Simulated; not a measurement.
**InH3: a trial structure relaxed**

Where does this trial cell of InH3 go when cell and atoms are let free?

Computed with an electronic-structure code (DFT PBE, scalar-relativistic, plane waves, PAW, unless a step's input says otherwise).

### Step 1. The structure to begin with

Symmetry: P6_3/mmc, No. 194, hexagonal system. The conventional cell has a = 5.560 Å, b = 5.560 Å, c = 4.452 Å, α = 90.00°, β = 90.00°, γ = 120.00°. Around In (site symmetry -6m2) lie 12 H at 2.71 to 2.78 Å. H (site symmetry mm2) is surrounded by 8 H at 2.67 to 2.89 Å and 4 In at 2.71 to 2.78 Å.

Structure file:

```
CELL_PARAMETERS angstrom
5.55953 0.00000 0.00000
-2.77976 4.81469 0.00000
0.00000 0.00000 4.45169
ATOMIC_POSITIONS crystal
In 0.33333 0.66667 0.75000
In 0.66667 0.33333 0.25000
H 0.17312 0.34624 0.25000
H 0.65376 0.82688 0.25000
H 0.17312 0.82688 0.25000
H 0.82688 0.65376 0.75000
H 0.34624 0.17312 0.75000
H 0.82688 0.17312 0.75000
```

A structure generator made this guess: species swapped into a database cell of Li3Ag (P6_3/mmc, No. 194), with H on the Li sites and In on the Ag sites. Lengths come from tabulated atomic sizes and are only a guess.

### Step 2. The guess as it stands, on a coarse mesh

The input, input.yaml:

```yaml
crystal:
  lattice:
    - [5.55952788, 0.0, 0.0]
    - [-2.77976394, 4.81469238, 0.0]
    - [0.0, 0.0, 4.45168823]
  atoms:
    - { symbol: In, position: [0.33333333, 0.66666667, 0.75] }
    - { symbol: In, position: [0.66666667, 0.33333333, 0.25] }
    - { symbol: H, position: [0.17312224, 0.34624448, 0.25] }
    - { symbol: H, position: [0.65375552, 0.82687776, 0.25] }
    - { symbol: H, position: [0.17312224, 0.82687776, 0.25] }
    - { symbol: H, position: [0.82687776, 0.65375552, 0.75] }
    - { symbol: H, position: [0.34624448, 0.17312224, 0.75] }
    - { symbol: H, position: [0.82687776, 0.17312224, 0.75] }
basis:
  ecutwfc: 420
kpoints:
  mp_grid: { grid: [6, 6, 4] }
hamiltonian:
  xc: pbe
scf:
  occupations: { method: gaussian, width: 0.1 }
  lower_state_search: "off"
output:
  forces: true
  stress: true
  eigenvalues: true
```

On the command line:

```sh
dft run input.yaml --threads 1 --pin off --max-ram 2048MiB --backend cpu --events-out ev --progress --plain --runs-dir out
```

The program printed, shortened:

```text
Warning: RAYON_NUM_THREADS=1 ignored (pool sized by the plan → 1); use --threads N
[...]
Pseudopotentials: kind: paw
Pseudopotential: In, paw, valence charge 13, recommended cutoff 420 eV (normal), In.paw
Pseudopotential: H, paw, valence charge 1, recommended cutoff 420 eV (normal), H.paw
Functional definition: PBE
[...]
Crystal: 8 atoms, lattice volume = 119.160 Å³
Basis set: ecut = 420 eV, 2331 PW (Γ), exchange–correlation on 80×80×60 points (8 copies of the dense FFT grid, shifted against one another)
Bands: 24, of which v1, the nominal top of the filled ones, is band 16 counted from 1 (15 counted from 0)
Symmetry: 24 space group operations
Space group: P63/mmc (ITA 194), of the structure as read, at distance tolerance 4.9e-5 Å
[...]
Fermi energy:    2.142563 eV
[...]
--- Forces (eV/Å), atoms counted from 1 ---
  atom   1  In     0.00000000     0.00000000     0.00000000
  atom   2  In     0.00000000    -0.00000000     0.00000000
  atom   3  H      0.00000000     0.28967563     0.00000000
  atom   4  H     -0.25086646    -0.14483782     0.00000000
  atom   5  H      0.25086646    -0.14483782     0.00000000
  atom   6  H     -0.00000000    -0.28967563     0.00000000
  atom   7  H      0.25086646     0.14483782     0.00000000
  atom   8  H     -0.25086646     0.14483782     0.00000000
[...]
--- Stress (GPa, compression-positive) ---
      -10.068245       0.000000       0.000000
        0.000000     -10.068245       0.000000
        0.000000       0.000000     -11.482421
  P = ⅓ Tr σ = -10.5396 GPa (-105.396 kbar)
--- Band table (eV; the first three rows and the last of 21) ---
[... band rows left out ...]
[...]
```

It took 2.9 s on 1 thread of Arm Neoverse V2, shared host; peak memory 0.35 GiB.

The probe gives pressure -10.5 GPa, largest force 0.29 eV/Å, gap on this mesh none (metal). A cheap, loose relaxation comes first.

(Continued in part 2 of 4.)
